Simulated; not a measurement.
# CH7BN2: molecular dynamics, part 2 of 2

The plan is to follow the molecule's vibrations and see whether its bonds hold. The start is relaxed first. Runs: 150 steps of 0.5 fs under a Nosé-Hoover thermostat at 1500 K; 150 steps of 0.5 fs at constant energy, with velocities drawn for 300 K. SMILES of the start: CB(N)N.

RKS LDA/def2-SVP.

## Step 8: More of the same log: dynamics from the start

Output, continued, shortened:

```text
md step    75: t =    37.50 fs  T =   215.9 K  F+E_penalty+E_count = -4763.35776616 eV  E_kin = 0.251172 eV  conserved = -4763.10659431 eV  (28 SCF iters)
[...]
md step    94: t =    47.00 fs  T =   153.9 K  F+E_penalty+E_count = -4763.28475393 eV  E_kin = 0.178999 eV  conserved = -4763.10575456 eV  (29 SCF iters)
[...]
md step   113: t =    56.50 fs  T =   133.5 K  F+E_penalty+E_count = -4763.26075064 eV  E_kin = 0.155251 eV  conserved = -4763.10549962 eV  (27 SCF iters)
[...]
md step   132: t =    66.00 fs  T =   136.9 K  F+E_penalty+E_count = -4763.26485881 eV  E_kin = 0.159221 eV  conserved = -4763.10563803 eV  (27 SCF iters)
[...]
md step   149: t =    74.50 fs  T =   174.5 K  F+E_penalty+E_count = -4763.30864357 eV  E_kin = 0.202982 eV  conserved = -4763.10566149 eV  (29 SCF iters)
[...]
Atom 1 at    -0.038417    -0.128291     1.444825 Å, force    -1.451141     0.096505    -0.491885 eV/Å
Atom 2 at    -0.921158    -0.016283     2.006329 Å, force     1.046917    -0.188522    -0.648535 eV/Å
Atom 3 at     0.795793     0.075825     1.959981 Å, force     0.705006     0.103698     0.603541 eV/Å
Atom 4 at     1.338456     0.126489    -0.780062 Å, force    -0.639252    -1.430874     0.450866 eV/Å
Atom 5 at     1.700417    -0.914109    -1.071658 Å, force    -0.124714     0.817089     0.147808 eV/Å
Atom 6 at     1.111532     0.694153    -1.686752 Å, force     0.333370     0.390343    -0.468145 eV/Å
Atom 7 at     2.077710     0.599876    -0.121771 Å, force     0.484788     0.281146    -0.122204 eV/Å
Atom 8 at    -1.262241    -0.009993    -0.687724 Å, force     0.493755    -0.189548     1.365230 eV/Å
Atom 9 at    -2.163848    -0.265314    -0.264264 Å, force     0.273994     0.142889    -0.189855 eV/Å
Atom 10 at    -1.240666     0.004067    -1.683046 Å, force    -0.224579    -0.034739    -1.203121 eV/Å
Dipole moment:    -0.228397     0.008687     0.112768 e Å
```

Run time: 1.8 min. Hardware: 1 thread of Intel Xeon 6975P-C (Granite Rapids), shared host; peak memory 0.12 GiB.

## Step 9: What the atoms did

The trajectory, every 8 steps (energies from step 0):

| time (fs) | T (K) | potential energy change (meV/atom) | total energy change (meV/atom) |
| --- | --- | --- | --- |
| 0.0 | 300 | 0.0 | 0.00 |
| 4.0 | 168 | 14.0 | 0.09 |
| 8.0 | 102 | 21.1 | 0.22 |
| 12.0 | 187 | 12.1 | 0.19 |
| 16.0 | 103 | 21.1 | 0.23 |
| 20.0 | 60 | 25.6 | 0.24 |
| 24.0 | 157 | 15.2 | 0.16 |
| 28.0 | 187 | 12.0 | 0.05 |
| 32.0 | 159 | 15.0 | 0.07 |
| 36.0 | 166 | 14.3 | 0.17 |
| 40.0 | 176 | 13.3 | 0.20 |
| 44.0 | 149 | 16.2 | 0.21 |
| 48.0 | 136 | 17.6 | 0.23 |
| 52.0 | 143 | 16.8 | 0.21 |
| 56.0 | 158 | 15.1 | 0.11 |
| 60.0 | 161 | 14.8 | 0.08 |
| 64.0 | 147 | 16.3 | 0.14 |
| 68.0 | 115 | 19.7 | 0.18 |
| 72.0 | 148 | 16.3 | 0.18 |
| 75.0 | 170 | 14.0 | 0.17 |

time (fs), T (K) and a bar:
```
      0.0        300 ##############################
      3.5        161 ############
      6.5         75 #
     10.0        189 ################
     13.0        210 ##################
     16.5         93 ###
     19.5         71 
     23.0        176 ##############
     26.0        146 ##########
     29.5        101 ####
     32.5        166 ############
     36.0        166 ############
     39.0        176 ##############
     42.5        176 ##############
     45.5        163 ############
     49.0        152 ###########
     52.0        143 #########
     55.5        174 ##############
     58.5        116 ######
     62.0        111 #####
     65.0        161 ############
     68.5        126 #######
     71.5        139 #########
     75.0        170 #############
```

## Step 10: Frames from the trajectory

Extended XYZ, with forces in eV/Å:

```xyz
11
time_fs=9.5 T=184 dE=0.1356
B    -0.074   -0.004    0.038    1.870    0.183   -0.939
N    -0.021   -0.077    1.440   -1.031   -0.288   -0.022
H    -0.821   -0.479    1.944    0.259    0.231    0.203
H     0.864   -0.114    1.923    0.362   -0.088    0.301
C     1.324    0.123   -0.761   -0.259   -1.309    0.280
H     1.757   -0.891   -1.043   -0.483    0.458    0.274
H     1.255    0.647   -1.717   -0.112    0.489   -0.477
H     2.127    0.577   -0.169    0.258    0.404    0.284
N    -1.253   -0.041   -0.707   -0.542   -0.080    0.814
H    -2.141   -0.031   -0.196   -0.175   -0.036   -0.446
H    -1.279    0.051   -1.714   -0.148    0.036   -0.273
11
time_fs=19.0 T=85 dE=0.2519
B    -0.009    0.005    0.003   -2.420   -0.166    1.200
N    -0.035   -0.067    1.451   -0.045   -0.377   -0.612
H    -0.714   -0.592    2.021   -0.241    0.356   -0.496
H     0.858   -0.166    1.913    0.671    0.112    0.173
C     1.320    0.117   -0.756    0.398   -1.151   -0.096
H     1.655   -0.950   -0.997   -0.013    0.961    0.077
H     1.242    0.705   -1.663   -0.116    0.229   -0.942
H     2.074    0.630   -0.157    0.600    0.025    0.461
N    -1.271   -0.050   -0.698    0.433    0.140    0.198
H    -2.230    0.040   -0.345    0.398   -0.148    0.517
H    -1.321    0.060   -1.704    0.334    0.019   -0.479
11
time_fs=28.0 T=187 dE=0.1323
B    -0.064    0.007    0.028    1.074    0.007   -0.315
N    -0.024   -0.072    1.439   -0.539   -0.225   -0.271
H    -0.815   -0.522    1.923    0.456    0.276    0.203
H     0.897   -0.139    1.866   -0.063   -0.142    0.376
C     1.334    0.123   -0.761   -0.635   -0.884    0.342
H     1.700   -0.916   -1.018   -0.198    0.461    0.118
H     1.219    0.662   -1.720    0.228    0.249   -0.051
H     2.111    0.565   -0.106    0.100    0.239   -0.195
N    -1.264   -0.051   -0.698    0.238   -0.017    0.666
H    -2.164    0.015   -0.225   -0.223   -0.044   -0.345
H    -1.207    0.058   -1.698   -0.438    0.080   -0.528
11
time_fs=37.5 T=216 dE=0.0986
B    -0.060    0.011    0.032    0.950    0.023   -0.794
N    -0.017   -0.088    1.421   -1.243   -0.311    1.210
H    -0.837   -0.326    2.011    0.350    0.224   -0.485
H     0.826   -0.163    1.968    0.669    0.059    0.069
C     1.316    0.117   -0.752    0.703    0.805   -0.395
H     1.721   -0.871   -1.036   -0.058   -0.373    0.009
H     1.311    0.697   -1.722   -0.353   -0.254    0.433
H     2.160    0.603   -0.182   -0.486   -0.203    0.050
N    -1.254   -0.049   -0.696   -0.971   -0.003    0.562
H    -2.189   -0.063   -0.276    0.194   -0.077    0.125
H    -1.323    0.069   -1.690    0.246    0.108   -0.784
11
time_fs=47.0 T=154 dE=0.1716
B    -0.006    0.012    0.000   -2.404   -0.343    1.425
N    -0.026   -0.113    1.448   -1.091    0.252   -1.332
H    -0.882   -0.063    2.038    0.732   -0.139   -0.517
H     0.840   -0.136    1.954    0.618    0.041    0.549
C     1.327    0.117   -0.758    0.329    1.700   -0.285
H     1.647   -0.887   -1.008    0.531   -0.789   -0.362
H     1.194    0.729   -1.708    0.260   -0.527    0.602
H     2.101    0.629   -0.112   -0.264   -0.365   -0.482
N    -1.277   -0.042   -0.702    1.038    0.007    1.358
H    -2.192   -0.195   -0.259    0.376    0.073   -0.123
H    -1.312    0.096   -1.694   -0.124    0.090   -0.832
11
time_fs=56.0 T=158 dE=0.1666
B    -0.067   -0.007    0.036    2.050    0.152   -1.077
N    -0.029   -0.128    1.427   -1.432    0.316    1.031
H    -0.872    0.113    1.995    0.682   -0.421   -0.380
H     0.824   -0.059    1.964    0.431    0.052    0.140
C     1.348    0.126   -0.772   -1.320    0.615    0.604
H     1.706   -0.863   -1.053    0.269   -0.739   -0.210
H     1.173    0.690   -1.731    0.352   -0.038    0.468
H     2.130    0.591   -0.118   -0.155    0.088   -0.432
N    -1.254   -0.027   -0.693   -0.758   -0.225    1.008
H    -2.127   -0.301   -0.234   -0.073    0.139   -0.222
H    -1.308    0.099   -1.682   -0.045    0.061   -0.931
11
time_fs=65.5 T=153 dE=0.1728
B    -0.025   -0.020    0.021   -0.802    0.173    0.258
N    -0.044   -0.133    1.435   -1.018    0.299    0.145
H    -0.881    0.120    2.010    0.775   -0.411   -0.618
H     0.821    0.032    1.921    0.585    0.062    0.493
C     1.317    0.119   -0.761    1.002    0.107   -0.594
H     1.764   -0.843   -1.097   -0.191   -0.184    0.102
H     1.292    0.723   -1.687   -0.595    0.018   -0.327
H     2.158    0.636   -0.264    0.033   -0.031    0.697
N    -1.258   -0.015   -0.681   -0.095   -0.263    0.776
H    -2.158   -0.325   -0.299    0.238    0.161    0.138
H    -1.292    0.064   -1.676    0.068    0.069   -1.070
11
time_fs=75.0 T=170 dE=0.1536
B    -0.017   -0.020    0.017   -0.898    0.012    0.556
N    -0.038   -0.128    1.445   -1.451    0.097   -0.492
H    -0.921   -0.016    2.006    1.047   -0.189   -0.648
H     0.796    0.076    1.960    0.705    0.104    0.604
C     1.339    0.127   -0.780   -0.639   -1.431    0.451
H     1.700   -0.914   -1.072   -0.125    0.817    0.148
H     1.111    0.694   -1.687    0.333    0.390   -0.468
H     2.078    0.600   -0.122    0.485    0.281   -0.122
N    -1.262   -0.010   -0.688    0.494   -0.190    1.365
H    -2.164   -0.265   -0.264    0.274    0.143   -0.190
H    -1.241    0.004   -1.683   -0.225   -0.035   -1.203
```

Reading of run 2. The temperature starts at 300 K and averages 152 K in the second half, where it ranges from 97 to 216 K; a mean near half the start is what vibrations about a minimum give, since they share energy equally between motion and strain. The total energy strays from its start by at most 0.30 meV/atom, 1.9 % of the mean kinetic energy, which is good for a step of 0.5 fs. The bonding pattern survives the run.

## Step 11: Summary of results

The summary covers parts 1 to 2.

```
                                     quantity                                     value
                      relaxation of the start                   8 moves, 1.385 eV lower
                                run 1: length                       150 steps of 0.5 fs
      run 1: temperature, first and last step                           1500 and 1039 K
              run 1: temperature, second half           mean 1033 K, from 559 to 1612 K
         run 1: potential energy, second half  +104 meV/atom from this run's first step
run 1: largest change of the conserved energy                             2.02 meV/atom
                run 1: bonds formed or broken                                         0
                                run 2: length                       150 steps of 0.5 fs
      run 2: temperature, first and last step                             300 and 170 K
              run 2: temperature, second half              mean 152 K, from 97 to 216 K
         run 2: potential energy, second half   +16 meV/atom from this run's first step
    run 2: largest change of the total energy                             0.30 meV/atom
                run 2: bonds formed or broken                                         0
```

**Reading.** Mean temperatures of the second halves: 1033 K, 152 K. No bond formed or broke in any run. Averages from a run of 75 fs with 11 atoms are rough. The nuclei move classically, without zero-point motion, which matters most for hydrogen.
